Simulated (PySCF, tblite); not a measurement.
# C8H19B: geometry, infrared bands and NMR shifts

Wanted: the infrared bands and NMR shifts of C8H19B (`CC(C)BCC(C)(C)C`), by calculation.

Computed with tblite 0.8.0 and PySCF 2.14.0, with density-fitted response routines of our own, on a single molecule in the gas phase. Atoms count from 0, in the outputs and in this text.

**1. The starting structure**

28 atoms, charge 0, multiplicity 1; geometry from: force field or distance geometry start.

Bonds of the start (Å): C0–C1 1.49, C1–C2 1.51, C1–B3 1.57, B3–C4 1.59, C4–C5 1.50, C5–C6 1.50, C5–C7 1.50, C5–C8 1.53, C0–H9 1.11, C0–H10 1.12, C0–H11 1.11, C1–H12 1.14, C2–H13 1.11, C2–H14 1.11, C2–H15 1.12, B3–H16 1.21, C4–H17 1.13, C4–H18 1.12, C6–H19 1.12, C6–H20 1.09, C6–H21 1.10, C7–H22 1.11, C7–H23 1.10, C7–H24 1.13, C8–H25 1.10, C8–H26 1.11, C8–H27 1.09.

**2. Geometry optimisation with GFN2-xTB**

The job: settings as JSON, then the geometry in Å.

```
{"job": {"kind": "relax", "xc": "GFN2-xTB", "basis": "xTB"}, "charge": 0, "multiplicity": 1}
C      2.484900    -1.281700    -1.243900
C      2.295200    -0.296300    -0.144000
C      2.933900     1.001600    -0.560700
B      0.832600    -0.150400     0.403300
C     -0.276200     0.769100    -0.263900
C     -1.656900     0.207200    -0.064800
C     -2.762800     1.020200    -0.675700
C     -2.010300    -0.030500     1.378500
C     -1.630900    -1.163000    -0.739800
H      3.030500    -0.776600    -2.072400
H      3.171500    -2.094600    -0.901900
H      1.555700    -1.769900    -1.597000
H      2.935700    -0.664000     0.722800
H      3.533000     0.800300    -1.476100
H      3.631600     1.403000     0.203800
H      2.172600     1.783000    -0.813200
H      0.677700    -0.299600     1.594000
H     -0.047000     0.924600    -1.355700
H     -0.218200     1.747700     0.280800
H     -3.649500     0.877700     0.001400
H     -3.021500     0.569700    -1.637300
H     -2.584600     2.104000    -0.714800
H     -1.294300    -0.671400     1.937400
H     -2.203900     0.902400     1.932900
H     -3.016600    -0.553700     1.360400
H     -0.780000    -1.201500    -1.433800
H     -2.541300    -1.189000    -1.375100
H     -1.581600    -1.941100     0.026500
```

Run with:

```
$ OMP_NUM_THREADS=1 python probes_run.py task.json out
```

The driver reads the jobs from task.json and runs them one after another.

The program printed:

```text
step      E/eV     max force
  0    -761.68595    2.380
  1    -762.08947    1.320
  2    -762.22033    0.970
  3    -762.34881    0.627
  4    -762.45037    0.469
  5    -762.49494    0.415
  6    -762.52884    0.487
  7    -762.56425    0.411
  8    -762.58985    0.354
  9    -762.60966    0.371
 10    -762.62803    0.330
 11    -762.64738    0.329
 12    -762.66671    0.303
 13    -762.68370    0.247
 14    -762.69997    0.279
 15    -762.71808    0.324
 16    -762.73495    0.315
 17    -762.74928    0.287
 18    -762.76452    0.292
 19    -762.78508    0.389
 20    -762.81278    0.448
 21    -762.84386    0.342
 22    -762.87098    0.303
 23    -762.89357    0.331
 24    -762.91762    0.382
 25    -762.94045    0.304
 26    -762.95780    0.234
 27    -762.97191    0.218
 28    -762.98493    0.367
 29    -762.99350    0.331
 30    -763.00755    0.257
 31    -763.01771    0.138
 32    -763.02532    0.213
 33    -763.03346    0.249
 34    -763.04102    0.196
 35    -763.04603    0.109
 36    -763.04869    0.102
 37    -763.05121    0.114
 38    -763.05438    0.120
 39    -763.05738    0.098
 40    -763.06017    0.101
 41    -763.06344    0.135
 42    -763.06820    0.156
 43    -763.07477    0.174
 44    -763.08223    0.189
 45    -763.08889    0.180
 46    -763.09363    0.151
 47    -763.09682    0.108
 48    -763.09902    0.104
 49    -763.10030    0.122
 50    -763.10180    0.067
 51    -763.10305    0.055
 52    -763.10405    0.068
 53    -763.10520    0.076
 54    -763.10625    0.074
 55    -763.10723    0.072
 56    -763.10820    0.068
 57    -763.10925    0.063
 58    -763.11030    0.067
 59    -763.11120    0.064
 60    -763.11203    0.056
 61    -763.11298    0.067
 62    -763.11408    0.074
 63    -763.11518    0.065
 64    -763.11616    0.061
 65    -763.11716    0.074
 66    -763.11837    0.097
 67    -763.11991    0.116
 68    -763.12191    0.121
 69    -763.12457    0.113
 70    -763.12820    0.109
 71    -763.13308    0.124
 72    -763.13897    0.142
 73    -763.14472    0.165
 74    -763.13698    0.478
 75    -763.15012    0.330
 76    -763.15245    0.165
 77    -763.15806    0.109
 78    -763.16236    0.150
 79    -763.16622    0.158
 80    -763.17362    0.165
 81    -763.17607    0.183
 82    -763.18141    0.172
 83    -763.18999    0.127
 84    -763.19317    0.133
 85    -763.19818    0.113
 86    -763.20226    0.166
 87    -763.20333    0.198
 88    -763.20748    0.128
 89    -763.20913    0.127
 90    -763.21121    0.111
 91    -763.21262    0.070
 92    -763.21388    0.068
 93    -763.21489    0.064
 94    -763.21592    0.064
 95    -763.21694    0.060
 96    -763.21797    0.075
 97    -763.21885    0.077
 98    -763.21949    0.050
 99    -763.21997    0.041
100    -763.22038    0.038
101    -763.22060    0.031
102    -763.22079    0.026
103    -763.22092    0.021
104    -763.22107    0.022
105    -763.22124    0.024
106    -763.22143    0.025
107    -763.22160    0.028
108    -763.22175    0.026
109    -763.22190    0.025
110    -763.22207    0.023
111    -763.22223    0.029
112    -763.22237    0.028
113    -763.22250    0.027
114    -763.22265    0.029
115    -763.22280    0.030
116    -763.22293    0.025
117    -763.22304    0.021
118    -763.22316    0.023
119    -763.22329    0.024
120    -763.22340    0.018
121    -763.22348    0.017
122    -763.22355    0.016
123    -763.22362    0.016
124    -763.22369    0.014
125    -763.22373    0.011
126    -763.22376    0.011
127    -763.22380    0.013
128    -763.22386    0.018
129    -763.22395    0.023
130    -763.22407    0.025
131    -763.22423    0.025
132    -763.22441    0.028
133    -763.22463    0.032
134    -763.22488    0.031
135    -763.22510    0.026
136    -763.22527    0.025
137    -763.22541    0.029
138    -763.22552    0.029
139    -763.22562    0.025
140    -763.22571    0.023
141    -763.22578    0.022
142    -763.22585    0.019
143    -763.22593    0.021
144    -763.22603    0.024
145    -763.22616    0.024
146    -763.22630    0.025
147    -763.22646    0.025
148    -763.22660    0.027
149    -763.22673    0.027
150    -763.22685    0.023
151    -763.22697    0.021
152    -763.22712    0.024
153    -763.22727    0.024
154    -763.22739    0.019
155    -763.22747    0.017
156    -763.22753    0.020
157    -763.22759    0.024
158    -763.22766    0.021
159    -763.22778    0.018
160    -763.22785    0.020
161    -763.22799    0.027
162    -763.22815    0.031
163    -763.22835    0.025
164    -763.22851    0.020
165    -763.22862    0.021
166    -763.22872    0.025
167    -763.22884    0.022
168    -763.22896    0.023
169    -763.22907    0.022
170    -763.22918    0.023
171    -763.22933    0.033
172    -763.22953    0.037
173    -763.22976    0.027
174    -763.22999    0.031
175    -763.23023    0.037
176    -763.23050    0.033
177    -763.23077    0.032
178    -763.23100    0.034
179    -763.23126    0.035
180    -763.23153    0.029
181    -763.23180    0.035
182    -763.23201    0.029
183    -763.23218    0.033
184    -763.23237    0.033
185    -763.23262    0.034
186    -763.23290    0.040
187    -763.23314    0.041
188    -763.23336    0.041
189    -763.23358    0.039
190    -763.23378    0.037
191    -763.23404    0.044
192    -763.23431    0.043
193    -763.23455    0.039
194    -763.23474    0.024
195    -763.23489    0.026
196    -763.23503    0.020
197    -763.23517    0.037
198    -763.23531    0.026
199    -763.23543    0.023
200    -763.23555    0.021
201    -763.23564    0.021
202    -763.23574    0.020
203    -763.23582    0.017
204    -763.23590    0.016
205    -763.23596    0.015
206    -763.23603    0.018
207    -763.23610    0.015
208    -763.23617    0.016
209    -763.23625    0.016
210    -763.23631    0.019
211    -763.23637    0.016
212    -763.23643    0.015
213    -763.23649    0.014
214    -763.23655    0.018
215    -763.23665    0.021
216    -763.23677    0.023
217    -763.23689    0.021
218    -763.23699    0.025
219    -763.23712    0.026
220    -763.23728    0.027
221    -763.23748    0.028
222    -763.23764    0.025
223    -763.23776    0.020
224    -763.23784    0.021
225    -763.23794    0.018
226    -763.23801    0.018
227    -763.23806    0.012
228    -763.23809    0.012
229    -763.23812    0.010
230    -763.23815    0.008
```

Step by step: (not every step is listed)

| step | energy from step 0 (eV) | largest force (eV/Å) |
| --- | --- | --- |
| 0 | 0.0000 | 2.3800 |
| 1 | -0.4035 | 1.3199 |
| 2 | -0.5344 | 0.9702 |
| 3 | -0.6629 | 0.6274 |
| 4 | -0.7644 | 0.4692 |
| 5 | -0.8090 | 0.4155 |
| 6 | -0.8429 | 0.4869 |
| 7 | -0.8783 | 0.4106 |
| 8 | -0.9039 | 0.3541 |
| 29 | -1.3075 | 0.3309 |
| 50 | -1.4158 | 0.0665 |
| 71 | -1.4471 | 0.1242 |
| 92 | -1.5279 | 0.0683 |
| 113 | -1.5365 | 0.0266 |
| 134 | -1.5389 | 0.0306 |
| 155 | -1.5415 | 0.0170 |
| 176 | -1.5445 | 0.0326 |
| 197 | -1.5492 | 0.0374 |
| 218 | -1.5510 | 0.0251 |
| 225 | -1.5520 | 0.0185 |
| 226 | -1.5521 | 0.0177 |
| 227 | -1.5521 | 0.0124 |
| 228 | -1.5521 | 0.0122 |
| 229 | -1.5522 | 0.0104 |
| 230 | -1.5522 | 0.0081 |

Close pairs (by a distance rule), those that changed most:

| bond | before (Å) | after (Å) | change (Å) |
| --- | --- | --- | --- |
| C0–C1 | 1.489 | 1.539 | +0.050 |
| C7–H24 | 1.134 | 1.088 | -0.046 |
| C1–H12 | 1.139 | 1.099 | -0.040 |
| B3–H16 | 1.210 | 1.173 | -0.037 |
| C6–H19 | 1.125 | 1.088 | -0.036 |
| C4–C5 | 1.504 | 1.540 | +0.036 |
| C2–H15 | 1.120 | 1.088 | -0.032 |
| C0–H10 | 1.118 | 1.087 | -0.031 |

The next job starts from the end point, and lists it.

**3. Harmonic vibrations with GFN2-xTB**

The job: settings as JSON, then the geometry in Å.

```
{"job": {"kind": "ir", "xc": "GFN2-xTB", "basis": "xTB"}, "charge": 0, "multiplicity": 1}
C      3.037433    -1.269789    -1.010295
C      2.387422    -0.173248    -0.147894
C      2.677201     1.195424    -0.769020
B      0.860735    -0.522748     0.114686
C     -0.281139     0.461973    -0.330024
C     -1.748120     0.116475    -0.014484
C     -2.651656     1.227541    -0.561231
C     -1.946831     0.014732     1.498726
C     -2.139335    -1.205532    -0.676553
H      4.102745    -1.081615    -1.133825
H      2.910581    -2.248198    -0.553879
H      2.580394    -1.292122    -1.997527
H      2.898733    -0.203075     0.824551
H      3.749676     1.344398    -0.889528
H      2.294711     1.995935    -0.139687
H      2.213568     1.279087    -1.749603
H      0.640459    -1.551123     0.633933
H     -0.192706     0.599783    -1.413914
H     -0.073951     1.454682     0.083092
H     -3.696217     1.015814    -0.341313
H     -2.543446     1.315401    -1.640583
H     -2.398184     2.186367    -0.113372
H     -1.316670    -0.766072     1.915015
H     -1.688482     0.955367     1.980830
H     -2.983598    -0.216825     1.734307
H     -2.011786    -1.143742    -1.755314
H     -3.180722    -1.443045    -0.468575
H     -1.521712    -2.018489    -0.306672
```

The program printed:

```text
mode    cm-1     km/mol
  1      10.0      0.39
  2      29.6      0.00
  3     107.9      0.87
  4     120.4      0.13
  5     185.0      0.04
  6     205.6      0.11
  7     213.5      0.03
  8     230.0      0.03
  9     244.1      0.05
 10     248.2      0.07
 11     285.2      0.05
 12     319.3      1.11
 13     352.3      0.44
 14     387.8      0.22
 15     400.3      1.42
 16     404.7      0.66
 17     455.1      1.67
 18     493.6      0.56
 19     541.4      5.68
 20     793.4      5.36
 21     801.8     34.05
 22     828.2     87.39
 23     933.3      4.80
 24     942.0     15.49
 25     958.3      3.84
 26     964.7      0.24
 27     965.7     12.30
 28     967.5      1.10
 29     988.8      4.15
 30     994.6     11.61
 31    1010.6     16.46
 32    1027.7     15.80
 33    1040.7      2.95
 34    1107.4     41.38
 35    1109.6     17.87
 36    1153.8     34.80
 37    1185.3      8.18
 38    1220.3      8.30
 39    1262.1     10.03
 40    1275.0     36.32
 41    1290.1     10.32
 42    1311.4      3.76
 43    1324.2     73.74
 44    1404.7      0.61
 45    1407.8      5.41
 46    1409.2      4.68
 47    1420.4      0.42
 48    1428.8      2.10
 49    1446.8      8.42
 50    1493.4      0.01
 51    1496.6      0.03
 52    1498.0      0.11
 53    1501.7      0.27
 54    1507.3      1.34
 55    1508.8      4.22
 56    1512.1      1.75
 57    1514.2      4.73
 58    1516.1      2.56
 59    1516.4      1.72
 60    2613.6    129.90
 61    2888.4     44.14
 62    2920.1     33.43
 63    2951.2     29.69
 64    3007.2     10.33
 65    3011.8    107.35
 66    3019.8      3.13
 67    3020.9      7.03
 68    3022.2     19.91
 69    3024.2      4.18
 70    3027.6     46.59
 71    3029.7     60.66
 72    3030.1     54.84
 73    3031.2    126.78
 74    3034.0     30.13
 75    3034.5     82.30
 76    3039.6     38.21
 77    3051.4     14.83
 78    3057.9     47.83
```

The strongest bands and the atoms that carry them (share of the mass-weighted mode):

| cm⁻¹ | km/mol | atoms |
| --- | --- | --- |
| 828 | 87.4 | B3 28 %, H16 21 %, C4 14 % |
| 1324 | 73.7 | C4 25 %, H18 24 %, H17 18 %, C5 15 % |
| 2614 | 129.9 | H16 92 % |
| 3012 | 107.3 | H9 65 %, H13 20 % |
| 3030 | 60.7 | H24 30 %, H21 20 %, H26 20 %, H20 19 % |
| 3030 | 54.8 | H11 33 %, H14 27 %, H15 23 % |
| 3031 | 126.8 | H25 31 %, H23 17 %, H26 12 %, H24 10 % |
| 3034 | 82.3 | H19 25 %, H21 15 %, H20 13 % |

**4. Nuclear shieldings: PBE0/pcSseg-1**

Same as in step 3 but for these lines:

```diff
@@ -1,2 +1,2 @@
-{"job": {"kind": "ir", "xc": "GFN2-xTB", "basis": "xTB"}, "charge": 0, "multiplicity": 1}
+{"job": {"kind": "nmr", "xc": "PBE0", "basis": "pcSseg-1"}, "charge": 0, "multiplicity": 1}
 C      3.037433    -1.269789    -1.010295
```

Level: GIAO PBE0/pcSseg-1 NMR shielding, non-relativistic, gas phase.

The program printed:

```text
coarse grid: 21560 points
cycle   1  E = -340.5147739839  dE =  5.852e-01  |g| = 5.752e-01  |ddm| = 4.318e+00
cycle   2  E = -340.4952364457  dE =  1.954e-02  |g| = 6.479e-01  |ddm| = 1.148e+00
cycle   3  E = -340.6068885029  dE = -1.117e-01  |g| = 4.138e-02  |ddm| = 6.441e-01
cycle   4  E = -340.6071667030  dE = -2.782e-04  |g| = 2.396e-02  |ddm| = 6.189e-02
cycle   5  E = -340.6072967145  dE = -1.300e-04  |g| = 4.173e-03  |ddm| = 2.188e-02
cycle   6  E = -340.6073004868  dE = -3.772e-06  |g| = 1.089e-03  |ddm| = 4.686e-03
final grid: 202944 points
cycle   7  E = -340.6641048551  dE = -1.130e-04  |g| = 1.222e-02  |ddm| = 6.233e-02
cycle   8  E = -340.6640923783  dE =  1.248e-05  |g| = 1.410e-02  |ddm| = 2.434e-02
cycle   9  E = -340.6641442741  dE = -5.190e-05  |g| = 7.163e-04  |ddm| = 1.306e-02
cycle  10  E = -340.6641443729  dE = -9.877e-08  |g| = 3.187e-04  |ddm| = 1.042e-03
cycle  11  E = -340.6641443955  dE = -2.267e-08  |g| = 6.313e-05  |ddm| = 2.763e-04
cycle  12  E = -340.6641443964  dE = -8.322e-10  |g| = 1.989e-05  |ddm| = 7.445e-05
converged SCF energy = -340.6641443964

GIAO shielding tensors (ppm)
atom      isotropic    diamagn.    paramagn.     s11        s22        s33       span
  0 C      168.698     247.212     -78.513    150.447    166.878    188.770     38.323
  1 C      154.913     251.423     -96.509    131.735    158.021    174.985     43.249
  2 C      166.106     248.654     -82.548    154.514    160.981    182.825     28.311
  3 B        9.176     192.876    -183.700    -68.728    -19.491    115.748    184.476
  4 C      138.959     256.084    -117.125    106.426    147.414    163.037     56.612
  5 C      155.553     241.656     -86.103    153.926    154.545    158.187      4.261
  6 C      150.312     247.647     -97.335    130.094    135.653    185.188     55.094
  7 C      155.586     248.985     -93.398    138.061    143.842    184.857     46.796
  8 C      156.198     248.712     -92.514    138.440    145.188    184.966     46.526
  9 H       30.515      28.707       1.807     26.359     28.303     36.883     10.524
 10 H       30.257      29.898       0.358     25.684     27.965     37.121     11.437
 11 H       31.245      30.936       0.309     27.275     30.059     36.401      9.126
 12 H       30.261      33.016      -2.755     25.629     29.262     35.891     10.262
 13 H       30.701      29.941       0.760     26.056     28.875     37.171     11.116
 14 H       30.360      32.281      -1.921     25.654     29.482     35.944     10.290
 15 H       30.803      32.295      -1.492     27.057     30.340     35.012      7.956
 16 H       23.583      33.730     -10.147     15.173     25.956     29.621     14.448
 17 H       30.409      36.168      -5.759     25.029     30.083     36.115     11.087
 18 H       30.162      36.460      -6.298     24.400     30.005     36.080     11.680
 19 H       30.679      30.967      -0.288     26.775     28.282     36.978     10.203
 20 H       30.704      31.196      -0.492     27.429     28.340     36.343      8.914
 21 H       30.712      31.211      -0.499     27.332     28.421     36.384      9.052
 22 H       30.267      32.261      -1.994     26.079     28.715     36.008      9.929
 23 H       30.980      32.366      -1.386     27.410     28.683     36.846      9.436
 24 H       30.798      31.921      -1.123     27.191     28.109     37.095      9.903
 25 H       31.023      32.170      -1.147     27.581     28.634     36.854      9.273
 26 H       30.789      31.727      -0.938     27.140     28.233     36.995      9.855
 27 H       30.114      32.094      -1.980     25.967     28.422     35.954      9.987
```

Wall time 1.8 min (1 thread of Arm Neoverse N1, shared host); peak memory 1.2 GiB.

Shifts follow as δ = σ(reference) − σ, with reference shieldings (ppm) from runs at the same level and on the same kind of geometry: ¹H TMS 31.72, ¹³C TMS 186.9, ¹¹B BF3·OEt2 100.1. The references are single molecules in the gas phase. Atoms listed in one row are averaged.

| atoms | environment | σ (ppm) | δ (ppm) | δ scaled to CDCl3 |
| --- | --- | --- | --- | --- |
| C4 | sp3 CH2 bonded to B | 139.0 | 48.0 | 44.9 |
| C6, C7, C8 | methyl carbon | 154.0 | 32.9 | 30.2 |
| C1 | sp3 CH bonded to B | 154.9 | 32.0 | 29.3 |
| C5 | quaternary sp3 carbon | 155.6 | 31.4 | 28.7 |
| C0, C2 | methyl carbon | 167.4 | 19.5 | 17.1 |
| H16 | hydrogen on a boron bonded to 2 C | 23.58 | 8.13 | – |
| H12 | hydrogen on an sp3 CH bonded to B | 30.26 | 1.46 | 1.48 |
| H17, H18 | hydrogen on an sp3 CH2 bonded to B | 30.29 | 1.43 | 1.46 |
| H9, H10, H11, H13, H14, H15 | hydrogen on a methyl carbon | 30.65 | 1.07 | 1.11 |
| H19, H20, H21, H22, H23 and 4 more | hydrogen on a methyl carbon | 30.67 | 1.04 | 1.09 |
| B3 | boron bonded to 2 C, H | 9.2 | 90.9 | – |

The scaled column applies a straight-line fit of computed shieldings to shifts measured in CDCl3 (root-mean-square error 0.16 ppm for H, 1.9 ppm for C).

The run also stored atomic charges by several schemes (e):

| atoms | Mulliken | IAO | Hirshfeld | ESP fit |
| --- | --- | --- | --- | --- |
| C0, C2 | -0.24 | -0.41 | -0.12 | -0.54 |
| C1 | -0.57 | -0.23 | -0.09 | 0.48 |
| B3 | 0.45 | 0.19 | 0.18 | 0.15 |
| C4 | -0.37 | -0.40 | -0.14 | -0.35 |
| C5 | -0.59 | 0.07 | 0.03 | 0.82 |
| C6, C7, C8 | -0.15 | -0.41 | -0.12 | -0.59 |

Mayer bond orders: C0–C1 1.04, C1–C2 1.06, C1–B3 0.92, B3–C4 1.01, C4–C5 0.98, C5–C6 1.03, C5–C7 1.01, C5–C8 1.01.

**5. Summary of results**

| quantity | value |
| --- | --- |
| strongest single infrared mode (GFN2-xTB) | 2614 cm⁻¹, 130 km/mol |
| zero-point energy (GFN2-xTB) | 158.8 kcal/mol |
| ¹³C shifts against TMS (PBE0/pcSseg-1, means over atoms taken as alike) | 48.0, 32.9, 32.0, 31.4, 19.5 ppm |
| ¹H shifts against TMS (PBE0/pcSseg-1, means over atoms taken as alike) | 8.13, 1.46, 1.43, 1.07, 1.04 ppm |
| ¹¹B shifts against BF3·OEt2 (PBE0/pcSseg-1) | 90.9 ppm |

In words: Relaxing lowered the energy by 1.552 eV in 230 steps; the close pair that moved most is C0–C1, from 1.489 to 1.539 Å. All 78 modes are real, so the xTB geometry is a minimum. The strongest single mode, at 2614 cm⁻¹, moves mainly H16. GFN2-xTB is a fitted tight-binding method: band positions and strengths are rough. Its intensities can rank the bands wrongly. At PBE0/pcSseg-1: The widest tensor belongs to B3: span 184 ppm, with a paramagnetic part of -184 ppm.
